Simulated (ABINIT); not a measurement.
Set up this calculation in ABINIT 10.8.3 (patched build), as the native input.

| Property | Result |
| --- | --- |
| Task | equation of state |
| Functional | PBEsol |
| Potentials or basis | PseudoDojo NC SR PBEsol v0.4.1 standard |
| Cutoff | 1116 eV |
| k mesh | 10 × 10 × 6 |
| Occupations | fermi-dirac, width 0.05 eV |
| Spin | no spin polarisation |

The system is Ta2C.

```xyz
3
Lattice="3.1059 0.0000 0.0000 -1.5530 2.6898 0.0000 0.0000 0.0000 4.9464" Properties=species:S:1:pos:R:3 pbc="T T T"
Ta    1.5530    0.8966    3.6999
Ta    0.0000    1.7932    1.2465
C     0.0000    0.0000    0.0000
```

One way to write it, as run:

run.abi

```
# Datasets: one volume each
ndtset 7
getwfk -1
scalecart1 3*0.9795861087
scalecart2 3*0.9864848297
scalecart3 3*0.9932883884
scalecart4 3*1.0000000000
scalecart5 3*1.0066227096
scalecart6 3*1.0131594038
scalecart7 3*1.0196128224

# Pseudopotentials
pp_dirpath "./"
pseudos "Ta.upf, C.upf"

# Structure
acell 5.8693003705 5.8693003705 9.3473413028
rprim
     1.0000000000     0.0000000000     0.0000000000
    -0.5000000000     0.8660254038     0.0000000000
     0.0000000000     0.0000000000     1.0000000000
ntypat 2
znucl 73 6
natom 3
typat 1 1 2
xred
     0.6666666667     0.3333333333     0.7479900000
     0.3333333333     0.6666666667     0.2520100000
     0.0000000000     0.0000000000     0.0000000000

# Plane-wave basis
ecut 1115.666836 eV

# k points
kptopt 1
ngkpt 10 10 6
nshiftk 1
shiftk 0.0 0.0 0.0

# Exchange and correlation
ixc -116133

# Bands and occupations
nband 19
occopt 3
tsmear 0.00183747

# SCF cycle
nstep 100
tolvrs 1.0e-10

# Output
iomode 3
prtwf 1
prtden 0
prteig 0
prtebands 0
enunit 2
```

Potentials or basis: PseudoDojo NC SR PBEsol v0.4.1 standard.

Command:

```bash
$ abinit run.abi > log 2>&1
```

Results of the run:

The equilibrium volume is 13.63 Å³/atom. The bulk modulus at fixed shape and positions is 289 GPa and the pressure derivative of the bulk modulus is 4.1.

Caveat: pressures at fixed basis lie under the slope of the energies; the cell was scaled at fixed shape and fractional positions, which overstates the stiffness of a crystal with free parameters, most of all of layers and chains.

Run time: 15 min on 1 thread of Arm Neoverse V2 (shared host), peak memory 0.18 GiB.
